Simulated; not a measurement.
Debugging an atomisation energy of C3H7B, SMILES CB1CC1 (the Python package of the program (0.2.0)).

Script `tae_c3h7b.py`:
```python
from collections import Counter

import dft as az

BASIS = "cc-pVTZX"
FUNCTIONAL = "pbe"
DISPERSION = "d4"


def total_energy(molecule, charge=0, unpaired=0):
    calc = (
        molecule.calculation()
        .basis(gaussian=BASIS)
        .functional(FUNCTIONAL, dispersion=DISPERSION)
    )
    if charge:
        calc = calc.charge(charge)
    if unpaired:
        calc = calc.spin("collinear", total=unpaired)
    return calc.run().report["free_energy_ev"]

geometry_ang = [
    ("C", [-0.7973, 1.4218, -0.5273]),
    ("B", [-0.1027, 0.1514, -0.0626]),
    ("C", [0.2534, -0.955, 1.0265]),
    ("C", [0.9427, -1.1015, -0.303]),
    ("H", [-1.5239, 1.2119, -1.3973]),
    ("H", [-1.4347, 1.8994, 0.3023]),
    ("H", [-0.0719, 2.2169, -0.871]),
    ("H", [-0.5168, -1.6209, 1.2776]),
    ("H", [0.9758, -0.5556, 1.8664]),
    ("H", [1.9401, -0.8295, -0.3743]),
    ("H", [0.4006, -1.8959, -0.9167]),
]
mol = az.Crystal.molecule()
for symbol, xyz in geometry_ang:
    mol = mol.atom(symbol, xyz)

unpaired = {"C": 2, "B": 1, "H": 1}
counts = Counter(site.symbol for site in mol.cartesian_sites)
atom_energy = {s: total_energy(az.Crystal.molecule().atom(s, (0, 0, 0)), 0, unpaired[s]) for s in counts}
whole = total_energy(mol, 0, 0)
for s, e in atom_energy.items():
    print(f"{s:2s} x{counts[s]}  {e:14.5f} eV")
print(f"C3H7B: {whole:.5f} eV")
split = sum(counts[s] * e for s, e in atom_energy.items()) - whole
print(f"atomisation energy (no zero-point term): {23.060548 * split:.1f} kcal/mol, {split / sum(counts.values()):.3f} eV an atom")
```

```console
$ python tae_c3h7b.py
Traceback (most recent call last):
  File "tae_c3h7b.py", line 41, in <module>
    atom_energy = {s: total_energy(az.Crystal.molecule().atom(s, (0, 0, 0)), 0, unpaired[s]) for s in counts}
                      ~~~~~~~~~~~~^^^^^^^^^^^^^^^^^^^^^^^^^^^^^^^^^^^^^^^^^^^^^^^^^^^^^^^^^^
  File "tae_c3h7b.py", line 20, in total_energy
    return calc.run().report["free_energy_ev"]
           ~~~~~~~~^^
  ...
dft.GaussianBasisError: pseudopotentials/gaussian/cc-pvtzx.bse can't be read: No such file or directory (os error 2)
```
(Library frames cut from the traceback.)

Why does it end like this?

The fault: the library has no basis set of that name. Mended:

```diff
--- before
+++ after
@@ -4,3 +4,3 @@
 
-BASIS = "cc-pVTZX"
+BASIS = "cc-pVTZ"
 FUNCTIONAL = "pbe"
```

The mended script runs so:

```console
$ python tae_c3h7b.py
C  x3     -1028.45225 eV
B  x1      -669.66847 eV
H  x7       -13.59534 eV
C3H7B: -3895.37394 eV
atomisation energy (no zero-point term): 1041.9 kcal/mol, 4.107 eV an atom
```

Notes:
- Total energies depend on the basis set; only differences at equal settings carry meaning.
- The geometry is a force-field or estimated start, not a minimum of this method, and the basis set is short of its limit. All parts are taken at fixed geometry, without zero-point energy.
- This functional overbinds, so such energies come out a few per cent too high (LDA far more).
- Hardware and time: 8.4 s on 1 thread of Arm Neoverse N1, with other jobs on the host, peak memory 0.28 GiB.
